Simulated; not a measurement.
# NiOs: magnetic states

The task, for NiOs: relax the cell, then find which magnetic order is lowest, then follow the energy without spin against volume.

Computed with an electronic-structure code (DFT PBE, scalar-relativistic, plane waves, PAW, unless a step's input says otherwise).

### Step 1. The structure to begin with

It takes space group P4/mmm (No. 123, tetragonal). Conventional cell: a = 2.637 Å, b = 2.637 Å, c = 3.586 Å, α = 90.00°, β = 90.00°, γ = 90.00°. Ni (site symmetry 4/mmm) is surrounded by 8 Os at 2.59 Å and 4 Ni at 2.64 Å. Os (site symmetry 4/mmm) is surrounded by 8 Ni at 2.59 Å and 4 Os at 2.64 Å.

As a file:

```
Ni Os
1.0
     2.63652    0.00000    0.00000
     0.00000    2.63652    0.00000
     0.00000    0.00000    3.58566
Ni Os
1 1
Cartesian
  0.0000 0.0000 0.0000
  1.3183 1.3183 1.7928
```

This is a hypothetical structure, made by putting the elements on a prototype's sites.

### Step 2. A first look at the start

Contents of input.yaml:

```yaml
crystal:
  lattice:
    - [2.6365157809, 0.0, 0.0]
    - [0.0, 2.6365157809, 0.0]
    - [0.0, 0.0, 3.585661462]
  atoms:
    - { symbol: Ni, position: [0.0, 0.0, 0.0], spin: 1.0 }
    - { symbol: Os, position: [0.5, 0.5, 0.5] }
basis:
  ecutwfc: 420
kpoints:
  mp_grid: { grid: [6, 6, 6] }
hamiltonian:
  xc: pbe
scf:
  occupations: { method: gaussian, width: 0.1 }
  lower_state_search: "off"
output:
  forces: true
  stress: true
  eigenvalues: true
  populations: true
magnetization:
  spin_polarized: true
```

Run with:

```
dft run input.yaml --threads 1 --pin off --max-ram 2560MiB --backend cpu --events-out ev --progress --plain --runs-dir out
```

The log of the run, shortened:

```text
[...]
SCF converged after 20 iterations
Magnetization: 0.0000 μB (17.0000 up, 17.0000 down)
Absolute magnetization: 0.0000 μB (∫|ρ↑−ρ↓|, with the PAW one-centre terms)
Spin contamination: 0.0000 ħ² per cell (⟨S²⟩ above its minimum at these occupations)
Per-site moments (μB) at R_I (Å): [(8.089594815104482e-7, 1.0669206851859907), (1.0911519690303193e-6, 1.0669206851859907)]
Free energy (F): -17223.711022 eV
[...]
E sigma→0 (E₀):  -17223.703774 eV
Entropy (-TS):   -0.014496 eV (-7.248 meV/atom)
Fermi energy:    22.605635 eV
[...]
--- Forces (eV/Å), atoms counted from 1 ---
  atom   1  Ni     0.00000000    -0.00000000     0.00000000
  atom   2  Os     0.00000000     0.00000000     0.00000000
[...]
--- Stress (GPa, compression-positive) ---
        4.013128       0.000000       0.000000
        0.000000       4.013128       0.000000
        0.000000       0.000000       7.366180
  P = ⅓ Tr σ = 5.1308 GPa (51.308 kbar)
--- Band table (eV; the first three rows and the last of 80) ---
  k-point 0 ↑: bands = ["-80.9859", "-63.8505", "-41.4754", "-41.3008", "-41.3008", "-23.2515", "-22.9398", "-22.9398", "12.3581", "16.2860", "16.5687", "19.8722", "19.8722", "20.3159", "21.2059", "21.7208", "23.9556", "23.9556", "24.4176", "25.2111", "34.8100", "34.8706"]
[...]
--- Löwdin populations: 2 sites ---
  site symbol       q [e]    m [muB]
     0     Ni     17.6481     0.0000
     1     Os     15.9467     0.0000
  spilling = 0.011918 (of n_electrons = 34.000000)
```

Run time: 6.7 s. Hardware: 1 thread of Arm Neoverse V1, shared host; peak memory 0.3 GiB.

Site by site:

| atom | Löwdin electrons |
| --- | --- |
| Ni1 | 17.65 |
| Os2 | 15.95 |

The Löwdin counts miss 0.41 of the 34 electrons, which the atomic orbitals do not span, so they are no charges.

Read-out: pressure 5.1 GPa, largest force 0.00 eV/Å, gap on this mesh none (metal). By this gap the next run takes a mesh of 16×16×12.

### Step 3. Full relaxation

Contents of input.yaml:

```yaml
crystal:
  lattice:
    - [2.6365157809, 0.0, 0.0]
    - [0.0, 2.6365157809, 0.0]
    - [0.0, 0.0, 3.585661462]
  atoms:
    - { symbol: Ni, position: [0.0, 0.0, 0.0] }
    - { symbol: Os, position: [0.5, 0.5, 0.5] }
basis:
  ecutwfc: 420
kpoints:
  mp_grid: { grid: [16, 16, 12] }
hamiltonian:
  xc: pbe
scf:
  occupations: { method: gaussian, width: 0.1 }
output:
  forces: true
  stress: true
  eigenvalues: true
relax:
  adjacent_minimum: "off"
  f_tol: 0.01
  max_steps: 80
  cell: { stress_tol: 0.05 }
```

Run with:

```
dft run input.yaml --threads 1 --pin off --max-ram 2560MiB --backend cpu --events-out ev --progress --plain --runs-dir out
```

The log of the run:

```text
Warning: RAYON_NUM_THREADS=1 ignored (pool sized by the plan → 1); use --threads N
Engine: dft, aarch64-unknown-linux-gnu
Pseudopotentials: kind: paw
Pseudopotential: Ni, paw, valence charge 18, recommended cutoff 420 eV (normal), Ni.paw
Pseudopotential: Os, paw, valence charge 16, recommended cutoff 420 eV (normal), Os.paw
Functional definition: PBE
  parameter kappa = 0.804
  parameter beta = 0.06672455060314922
  exchange = pbe_x(kappa = kappa, mu = beta*pi^2/3)
  correlation = pbe_c(beta = beta)
Crystal: 2 atoms, lattice volume = 24.925 Å³
Basis set: ecut = 420 eV, 503 PW (Γ), exchange–correlation on 36×36×48 points (8 copies of the dense FFT grid, shifted against one another)
Bands: 21, of which v1, the nominal top of the filled ones, is band 17 counted from 1 (16 counted from 0)
Symmetry: 16 space group operations
Space group: P4/mmm (ITA 123), of the structure as read, at distance tolerance 2.9e-5 Å
k-points: 315 of 3072
Non-local potential: Ni, projectors of the file, l = 0: 3, l = 1: 2, l = 2: 3, l = 3: 1
Non-local potential: Os, projectors of the file, l = 0: 3, l = 1: 2, l = 2: 2, l = 3: 1
PAW form: soft (Blöchl's): semilocal exchange-correlation on the pseudo side does not see the compensation charge
PAW one-centre angular grid: Ni, 590 points (default); XC on 64 Gauss nodes
PAW one-centre angular grid: Os, 590 points (default); XC on 64 Gauss nodes
Initial density: superposition of atomic densities (neutral atoms: chi_scale 0, normalization atom), corrected by the library's trained network
Initial wavefunctions: pseudopotential atomic-orbital guess
Functional: x = pbe(κ = 0.804, μ = 0.2195149727645171), c = pbe(β = 0.06672455060314922)
SCF iter   1: F=—  HF=-17223.827794 eV  |F-HF|=—  |Δ(HF+E_count)|=         —  Δρ=4.96e-3  dr2=1.31e-3  ethr=1.77e-3  ⟨swp⟩=4.5  Hψ=24599  notcnv=0
preconditioner: auto → none  [metal: Δε(μ)=0.007 eV  Ē_g=7.275 eV  σ=0.100 eV  W_gap=0.04  n_scr=6 (ndim 8)  ℏωp=31.6 eV  f_vac=0.000  D(μ)=1.79/eV (n_scr^D=20)  sad-step TF]
SCF iter   2: F=—  HF=-17223.828370 eV  |F-HF|=—  |Δ(HF+E_count)|=   5.76e-4  Δρ=2.71e-3  dr2=4.39e-4  ethr=3.85e-6  ⟨swp⟩=2.0  Hψ=14329  notcnv=0
SCF iter   3: F=—  HF=-17223.828488 eV  |F-HF|=—  |Δ(HF+E_count)|=   1.18e-4  Δρ=2.94e-4  dr2=9.55e-6  ethr=1.29e-6  ⟨swp⟩=1.7  Hψ=8867  notcnv=0
SCF iter   4: F=—  HF=-17223.828428 eV  |F-HF|=—  |Δ(HF+E_count)|=   6.00e-5  Δρ=1.34e-4  dr2=2.57e-6  ethr=2.81e-8  ⟨swp⟩=2.2  Hψ=11492  notcnv=0
SCF iter   5: F=—  HF=-17223.828428 eV  |F-HF|=—  |Δ(HF+E_count)|=   3.30e-7  Δρ=3.09e-5  dr2=1.76e-7  ethr=7.55e-9  ⟨swp⟩=2.5  Hψ=9253  notcnv=0
SCF iter   6: F=-17223.828428 eV  HF=-17223.828428 eV  |F-HF|=9.83e-9  |Δ(HF+E_count)|=   1.31e-8  Δρ=9.02e-6  dr2=1.07e-8  ethr=2.94e-10  ⟨swp⟩=4.3  Hψ=23845  notcnv=0
SCF 1 converged in 6 iterations: F = -17223.828428 eV  dr2 = 1.07e-8
relax step   1: F+E_penalty+E_count = -17223.82842799 eV  Δ(F+E_penalty+E_count) = +0.000e0 eV  max|allowed force component| = 1.627e-30 eV/Å  Δτ_max = 0.0000 Å  P = +3.709 GPa  Ω = 24.925 Å³  (6 SCF iters, dr2 threshold 1.00e-7 eV, accepted)
Crystal: 2 atoms, lattice volume = 25.310 Å³
Basis set: ecut = 420 eV, 505 PW (Γ), exchange–correlation on 36×36×48 points (8 copies of the dense FFT grid, shifted against one another)
Initial density: handed on by an earlier stage of this run
Initial wavefunctions: those handed on with the density
iter 1 solved again at ethr=2.68e-6 eV; its pass at ethr=3.10e-3 eV (dr2=9.10e-4 eV) is discarded
SCF iter   1: F=—  HF=-17223.844418 eV  |F-HF|=—  |Δ(HF+E_count)|=         —  Δρ=2.75e-3  dr2=9.39e-4  ethr=2.68e-6  ⟨swp⟩=2.0  Hψ=38675  notcnv=0
preconditioner: auto → none  [metal: Δε(μ)=0.006 eV  Ē_g=7.145 eV  σ=0.100 eV  W_gap=0.03  n_scr=6 (ndim 8)  ℏωp=31.3 eV  f_vac=0.000  D(μ)=1.80/eV (n_scr^D=20)]
SCF iter   2: F=—  HF=-17223.844276 eV  |F-HF|=—  |Δ(HF+E_count)|=   1.42e-4  Δρ=1.26e-3  dr2=1.89e-4  ethr=2.68e-6  ⟨swp⟩=2.1  Hψ=8796  notcnv=0
SCF iter   3: F=—  HF=-17223.844215 eV  |F-HF|=—  |Δ(HF+E_count)|=   6.10e-5  Δρ=3.20e-4  dr2=1.35e-5  ethr=5.55e-7  ⟨swp⟩=1.4  Hψ=6752  notcnv=0
SCF iter   4: F=—  HF=-17223.844214 eV  |F-HF|=—  |Δ(HF+E_count)|=   9.47e-7  Δρ=7.29e-5  dr2=7.53e-7  ethr=3.99e-8  ⟨swp⟩=2.0  Hψ=10024  notcnv=0
iter 5 did not close the SCF: its close was put off for the readings that it lacked (scf_convergence_deferred on its scf_iter line)
SCF iter   5: F=-17223.844214 eV  HF=-17223.844214 eV  |F-HF|=4.26e-9  |Δ(HF+E_count)|=   3.74e-8  Δρ=1.19e-5  dr2=1.67e-8  ethr=2.21e-9  ⟨swp⟩=2.5  Hψ=10475  notcnv=0
SCF iter   6: F=-17223.844214 eV  HF=-17223.844214 eV  |F-HF|=2.29e-10  |Δ(HF+E_count)|=   2.59e-9  Δρ=2.01e-6  dr2=1.89e-10  ethr=4.92e-11  ⟨swp⟩=2.1  Hψ=21185  notcnv=0
SCF 2 converged in 6 iterations: F = -17223.844214 eV  dr2 = 1.89e-10
relax step   2: F+E_penalty+E_count = -17223.84421427 eV  Δ(F+E_penalty+E_count) = -1.579e-2 eV  max|allowed force component| = 1.144e-29 eV/Å  Δτ_max = 0.0000 Å  P = -0.503 GPa  Ω = 25.310 Å³  energy of the carried Pulay correction = -1.941e-4 eV  (6 SCF iters, dr2 threshold 2.00e-7 eV, accepted)
Crystal: 2 atoms, lattice volume = 25.197 Å³
Basis set: ecut = 420 eV, 497 PW (Γ), exchange–correlation on 36×36×48 points (8 copies of the dense FFT grid, shifted against one another)
iter 1 solved again at ethr=7.18e-6 eV; its pass at ethr=3.10e-3 eV (dr2=2.44e-3 eV) is discarded
SCF iter   1: F=—  HF=-17223.845762 eV  |F-HF|=—  |Δ(HF+E_count)|=         —  Δρ=3.09e-3  dr2=1.80e-3  ethr=7.18e-6  ⟨swp⟩=2.0  Hψ=37022  notcnv=0
preconditioner: auto → none  [metal: Δε(μ)=0.005 eV  Ē_g=7.191 eV  σ=0.100 eV  W_gap=0.03  n_scr=6 (ndim 8)  ℏωp=31.4 eV  f_vac=0.000  D(μ)=1.71/eV (n_scr^D=20)]
SCF iter   2: F=—  HF=-17223.845683 eV  |F-HF|=—  |Δ(HF+E_count)|=   7.82e-5  Δρ=1.23e-3  dr2=2.93e-4  ethr=5.30e-6  ⟨swp⟩=1.0  Hψ=6615  notcnv=0
SCF iter   3: F=—  HF=-17223.845675 eV  |F-HF|=—  |Δ(HF+E_count)|=   8.05e-6  Δρ=1.85e-4  dr2=4.76e-6  ethr=8.61e-7  ⟨swp⟩=1.0  Hψ=6615  notcnv=0
SCF iter   4: F=—  HF=-17223.845628 eV  |F-HF|=—  |Δ(HF+E_count)|=   4.73e-5  Δρ=4.00e-5  dr2=1.25e-7  ethr=1.40e-8  ⟨swp⟩=2.1  Hψ=10323  notcnv=0
iter 5 did not close the SCF: its close was put off for the readings that it lacked (scf_convergence_deferred on its scf_iter line)
SCF iter   5: F=-17223.845628 eV  HF=-17223.845628 eV  |F-HF|=2.19e-9  |Δ(HF+E_count)|=   3.34e-8  Δρ=8.36e-6  dr2=4.30e-9  ethr=3.67e-10  ⟨swp⟩=2.2  Hψ=10533  notcnv=0
SCF iter   6: F=-17223.845628 eV  HF=-17223.845628 eV  |F-HF|=5.82e-11  |Δ(HF+E_count)|=   3.10e-9  Δρ=1.81e-6  dr2=2.47e-10  ethr=1.26e-11  ⟨swp⟩=2.1  Hψ=21149  notcnv=0
SCF 3 converged in 6 iterations: F = -17223.845628 eV  dr2 = 2.47e-10
relax step   3: F+E_penalty+E_count = -17223.84562797 eV  Δ(F+E_penalty+E_count) = -1.414e-3 eV  max|allowed force component| = 8.086e-30 eV/Å  Δτ_max = 0.0000 Å  P = +1.267 GPa  Ω = 25.197 Å³  energy of the carried Pulay correction = -1.388e-4 eV  (6 SCF iters, dr2 threshold 2.00e-7 eV, accepted)
Crystal: 2 atoms, lattice volume = 25.294 Å³
Basis set: ecut = 420 eV, 513 PW (Γ), exchange–correlation on 36×36×48 points (8 copies of the dense FFT grid, shifted against one another)
iter 1 solved again at ethr=1.18e-6 eV; its pass at ethr=3.10e-3 eV (dr2=4.00e-4 eV) is discarded
SCF iter   1: F=—  HF=-17223.846284 eV  |F-HF|=—  |Δ(HF+E_count)|=         —  Δρ=1.25e-3  dr2=4.13e-4  ethr=1.18e-6  ⟨swp⟩=2.3  Hψ=32910  notcnv=0
preconditioner: auto → none  [metal: Δε(μ)=0.006 eV  Ē_g=7.158 eV  σ=0.100 eV  W_gap=0.04  n_scr=6 (ndim 8)  ℏωp=31.3 eV  f_vac=0.000  D(μ)=1.77/eV (n_scr^D=20)]
SCF iter   2: F=—  HF=-17223.846263 eV  |F-HF|=—  |Δ(HF+E_count)|=   2.13e-5  Δρ=5.43e-4  dr2=7.77e-5  ethr=1.18e-6  ⟨swp⟩=1.0  Hψ=6615  notcnv=0
SCF iter   3: F=—  HF=-17223.846218 eV  |F-HF|=—  |Δ(HF+E_count)|=   4.45e-5  Δρ=3.99e-5  dr2=3.61e-7  ethr=2.29e-7  ⟨swp⟩=1.0  Hψ=6615  notcnv=0
iter 4 did not close the SCF: its close was put off for the readings that it lacked (scf_convergence_deferred on its scf_iter line)
SCF iter   4: F=-17223.846218 eV  HF=-17223.846218 eV  |F-HF|=6.90e-8  |Δ(HF+E_count)|=   6.85e-8  Δρ=2.26e-5  dr2=6.85e-8  ethr=1.06e-9  ⟨swp⟩=2.1  Hψ=11957  notcnv=0
iter 5 did not close the SCF: its close was put off for the readings that it lacked (scf_convergence_deferred on its scf_iter line)
SCF iter   5: F=-17223.846218 eV  HF=-17223.846218 eV  |F-HF|=3.46e-10  |Δ(HF+E_count)|=   8.19e-9  Δρ=3.70e-6  dr2=1.20e-9  ethr=2.02e-10  ⟨swp⟩=2.0  Hψ=8811  notcnv=0
SCF iter   6: F=-17223.846218 eV  HF=-17223.846218 eV  |F-HF|=2.18e-11  |Δ(HF+E_count)|=  4.95e-10  Δρ=8.05e-7  dr2=7.34e-11  ethr=3.54e-12  ⟨swp⟩=1.9  Hψ=19611  notcnv=0
SCF 4 converged in 6 iterations: F = -17223.846218 eV  dr2 = 7.34e-11
relax step   4: F+E_penalty+E_count = -17223.84621803 eV  Δ(F+E_penalty+E_count) = -5.901e-4 eV  max|allowed force component| = 0.000e0 eV/Å  Δτ_max = 0.0000 Å  P = -0.008 GPa  Ω = 25.294 Å³  energy of the carried Pulay correction = -1.867e-4 eV  (6 SCF iters, dr2 threshold 2.00e-7 eV, accepted)
iter 1 solved again at ethr=2.76e-9 eV; its pass at ethr=3.10e-3 eV (dr2=9.38e-7 eV) is discarded
SCF iter   1: F=—  HF=-17223.846266 eV  |F-HF|=—  |Δ(HF+E_count)|=         —  Δρ=7.26e-5  dr2=6.45e-7  ethr=2.76e-9  ⟨swp⟩=3.0  Hψ=36195  notcnv=0
preconditioner: auto → none  [metal: Δε(μ)=0.005 eV  Ē_g=7.160 eV  σ=0.100 eV  W_gap=0.03  n_scr=6 (ndim 8)  ℏωp=31.3 eV  f_vac=0.000  D(μ)=1.76/eV (n_scr^D=20)]
SCF iter   2: F=—  HF=-17223.846221 eV  |F-HF|=—  |Δ(HF+E_count)|=   4.54e-5  Δρ=2.72e-5  dr2=8.08e-8  ethr=1.90e-9  ⟨swp⟩=1.0  Hψ=6618  notcnv=0
iter 3 did not close the SCF: its close was put off for the readings that it lacked (scf_convergence_deferred on its scf_iter line)
SCF iter   3: F=-17223.846221 eV  HF=-17223.846221 eV  |F-HF|=3.21e-9  |Δ(HF+E_count)|=   5.15e-9  Δρ=5.70e-6  dr2=3.82e-9  ethr=2.38e-10  ⟨swp⟩=1.1  Hψ=6704  notcnv=0
iter 4 did not close the SCF: its close was put off for the readings that it lacked (scf_convergence_deferred on its scf_iter line)
SCF iter   4: F=-17223.846221 eV  HF=-17223.846221 eV  |F-HF|=1.82e-11  |Δ(HF+E_count)|=  7.28e-11  Δρ=9.57e-7  dr2=7.45e-11  ethr=1.12e-11  ⟨swp⟩=2.0  Hψ=9286  notcnv=0
iter 5 did not close the SCF: its close was put off for the readings that it lacked (scf_convergence_deferred on its scf_iter line)
SCF iter   5: F=-17223.846221 eV  HF=-17223.846221 eV  |F-HF|=7.28e-12  |Δ(HF+E_count)|=  1.82e-11  Δρ=2.30e-7  dr2=3.91e-12  ethr=1.00e-12  ⟨swp⟩=1.4  Hψ=7026  notcnv=0
SCF iter   6: F=-17223.846221 eV  HF=-17223.846221 eV  |F-HF|=0.00e0  |Δ(HF+E_count)|=  1.09e-11  Δρ=4.93e-8  dr2=1.59e-13  ethr=1.00e-12  ⟨swp⟩=1.9  Hψ=16346  notcnv=0
SCF 5 converged in 6 iterations: F = -17223.846221 eV  dr2 = 1.59e-13
relax step   5: F+E_penalty+E_count = -17223.84622065 eV  Δ(F+E_penalty+E_count) = -2.611e-6 eV  max|allowed force component| = 2.417e-28 eV/Å  Δτ_max = 0.0000 Å  P = -0.003 GPa  Ω = 25.294 Å³  energy of the carried Pulay correction = -1.871e-4 eV  (6 SCF iters, dr2 threshold 8.62e-9 eV, accepted)
Basis set: ecut = 420 eV, 513 PW (Γ), exchange–correlation on 36×36×50 points (8 copies of the dense FFT grid, shifted against one another)
Initial wavefunctions: pseudopotential atomic-orbital guess (no wavefunctions were taken with the density)
iter 1 solved again at ethr=2.81e-8 eV; its pass at ethr=3.10e-3 eV (dr2=9.56e-6 eV) is discarded
SCF iter   1: F=—  HF=-17223.846016 eV  |F-HF|=—  |Δ(HF+E_count)|=         —  Δρ=8.80e-4  dr2=4.32e-6  ethr=2.81e-8  ⟨swp⟩=3.0  Hψ=45196  notcnv=0
SCF iter   2: F=—  HF=-17223.846287 eV  |F-HF|=—  |Δ(HF+E_count)|=   2.71e-4  Δρ=4.40e-4  dr2=1.08e-6  ethr=1.27e-8  ⟨swp⟩=1.2  Hψ=6672  notcnv=0
SCF iter   3: F=—  HF=-17223.846377 eV  |F-HF|=—  |Δ(HF+E_count)|=   9.00e-5  Δρ=8.63e-6  dr2=1.46e-8  ethr=3.16e-9  ⟨swp⟩=1.0  Hψ=6617  notcnv=0
SCF iter   4: F=—  HF=-17223.846377 eV  |F-HF|=—  |Δ(HF+E_count)|=  3.02e-10  Δρ=1.41e-6  dr2=3.46e-10  ethr=4.29e-11  ⟨swp⟩=2.0  Hψ=9457  notcnv=0
iter 5 did not close the SCF: its close was put off for the readings that it lacked (scf_convergence_deferred on its scf_iter line)
SCF iter   5: F=-17223.846377 eV  HF=-17223.846377 eV  |F-HF|=0.00e0  |Δ(HF+E_count)|=  1.09e-11  Δρ=2.37e-7  dr2=4.60e-12  ethr=1.02e-12  ⟨swp⟩=2.3  Hψ=10857  notcnv=0
SCF iter   6: F=-17223.846377 eV  HF=-17223.846377 eV  |F-HF|=3.64e-12  |Δ(HF+E_count)|=  3.64e-12  Δρ=6.13e-8  dr2=3.93e-13  ethr=1.00e-12  ⟨swp⟩=4.0  Hψ=29119  notcnv=0
SCF 6 converged in 6 iterations: F = -17223.846377 eV  dr2 = 3.93e-13
relax step   6: F+E_penalty+E_count = -17223.84637695 eV  Δ(F+E_penalty+E_count) = -1.563e-4 eV  max|allowed force component| = 2.478e-28 eV/Å  Δτ_max = 0.0000 Å  P = -0.005 GPa  Ω = 25.294 Å³  stress off target by 4.57e-3 GPa  SCF on the basis re-selected at this cell (its energy is not comparable with the rows above)  (6 SCF iters)
basis re-selected at this cell: Δ(F+E_penalty+E_count) = -1.563e-4 eV, ΔP = -0.001 GPa vs the last step (what re-selecting the basis moved, of the pressure what is left beyond the Pulay correction that the steps carried, after the strain that the cell walked since its last selection, with what the two solves' SCF thresholds leave and, on support functions, any second-order correction that the steps lacked; it is no measure of the basis error at this ecutwfc). The dense FFT grid was sized anew with the basis: this SCF ran on 18×18×25 points, the steps before it on 18×18×24, so part of this shift can come from that change (see relax.cell in the input reference). This SCF's stress stands 4.57e-3 GPa from its target on what of the cell is left free (relax.cell.stress_tol is 5.00e-2 GPa) and its largest allowed force component is 2.48e-28 eV/Å (relax.f_tol is 1.00e-2 eV/Å): within both
SCF converged after 6 iterations
Free energy (F): -17223.846377 eV
Harris-Foulkes:  -17223.846377 eV  (|F-HF|=3.64e-12)
Internal energy: -17223.837592 eV  (E = F + TS)
E sigma→0 (E₀):  -17223.841984 eV
Entropy (-TS):   -0.008785 eV (-4.393 meV/atom)
Fermi energy:    22.161613 eV
--- Per-component energies (eV) ---
  E_band       = -339.686539
  E_kinetic    = 844.062943
  E_local      = -4391.858921  (includes V_loc(G=0)·N_el)
  E_nonlocal   = 632.893399
  E_hartree    = 1850.851548
  E_xc         = -351.482972
  E_vxc        = -393.380949  (∫ρ·V_xc dr)
  E_paw        = -10640.624794  (= ΣΔE_a)
  E_vpaw       = -733.106501  (= ΣTr[D̂ρ^β])
  E_aug_tail   = 0.000418  (compensation charges beyond the density's cutoff)
  E_ewald      = -5167.679213
  E_smearing   = -0.008785  (= −TS)
  E_closure    = 0.000000  (closes the sum)
  Σ components = -17223.846377   (vs F -17223.846377, Δ=0.00e0)
--- Forces (eV/Å), atoms counted from 1 ---
  atom   1  Ni    -0.00000000     0.00000000     0.00000000
  atom   2  Os     0.00000000    -0.00000000     0.00000000
  max |Σ_I F_I| component: 3.78e-28 eV/Å
--- Stress (GPa, compression-positive) ---
       -0.004566      -0.000000       0.000000
       -0.000000      -0.004566      -0.000000
        0.000000      -0.000000      -0.004540
  P = ⅓ Tr σ = -0.0046 GPa (-0.046 kbar)
--- Band table (eV; the first three rows and the last of 315) ---
  k-point 0: bands = ["-81.2879", "-64.2466", "-41.7751", "-41.6011", "-41.6011", "-23.6586", "-23.2956", "-23.2956", "12.0686", "15.9612", "16.2414", "19.6656", "19.6656", "19.8130", "21.0083", "21.1878", "23.5425", "23.5425", "24.1493", "24.1857", "33.4041"]
  k-point 1: bands = ["-81.2879", "-64.2466", "-41.7751", "-41.6011", "-41.6011", "-23.6602", "-23.2956", "-23.2956", "12.1604", "15.9935", "16.2678", "19.7010", "19.7010", "19.7707", "21.0154", "21.1279", "23.4446", "23.4446", "23.8528", "24.1391", "33.8163"]
  k-point 2: bands = ["-81.2879", "-64.2466", "-41.7749", "-41.6010", "-41.6010", "-23.6647", "-23.2956", "-23.2956", "12.4280", "16.0789", "16.3430", "19.6523", "19.8052", "19.8052", "20.9550", "21.0351", "23.0333", "23.1767", "23.1767", "24.1112", "34.8440"]
  k-point 314: bands = ["-81.2764", "-64.1418", "-41.7621", "-41.6624", "-41.6624", "-23.9983", "-23.9983", "-23.5085", "15.8307", "17.7430", "17.7430", "18.7101", "19.3023", "19.3023", "20.5177", "21.6715", "22.2865", "26.2390", "29.4568", "30.2646", "30.2646"]
--- Relaxed structure (5 steps of the walk, 5 accepted, 1 SCFs on fresh bases) ---
  F+E_penalty+E_count = -17223.84637695 eV   max|allowed force component| = 2.478e-28 eV/Å   (the final SCF, on the basis selected at the relaxed cell)
  cell:  # Å, volume = 25.2943 Å³
    - [2.613381678937614, -1.7383111512729698e-34, 0.0]
    - [-1.7383111512729698e-34, 2.613381678937614, 0.0]
    - [0.0, 0.0, 3.7035373330032346]
  atoms:
    - { symbol: Ni, position: [-1.7120695198785123e-35, 4.601186834673502e-36, 0.0] }
    - { symbol: Os, position: [0.5, 0.5, 0.5000000000000001] }
```

Run time: 58 s. Hardware: 1 thread of Arm Neoverse V1, shared host; peak memory 0.44 GiB.

Step by step:

```csv
step,energy from step 1 (eV/cell),largest force component (eV/Å),pressure (GPa),volume (Å³)
1,0.0000,0.0000,3.71,24.92
2,-0.0158,0.0000,-0.50,25.31
3,-0.0172,0.0000,1.27,25.20
4,-0.0178,0.0000,-0.01,25.29
5,-0.0178,0.0000,0.00,25.29
6,-0.0179,0.0000,0.00,25.29
```

Step 1 is the start. Step 6 repeats the geometry before it on a plane-wave basis chosen anew for that cell, so its energy need not be comparable with the rows above.

|  | before | after | change |
| --- | --- | --- | --- |
| a (Å) | 2.637 | 2.613 | -0.9 % |
| b (Å) | 2.637 | 2.613 | -0.9 % |
| c (Å) | 3.586 | 3.704 | +3.3 % |
| volume (Å³/atom) | 12.46 | 12.65 | +1.5 % |
| shortest distance (Å) | 2.586 | 2.613 | +1.0 % |
| space group (0.01 Å) | P4/mmm | P4/mmm | same |

Forces and stress were held to the start's 16 operations: a distortion of lower symmetry was not tested.

[end of part 1 of 2]
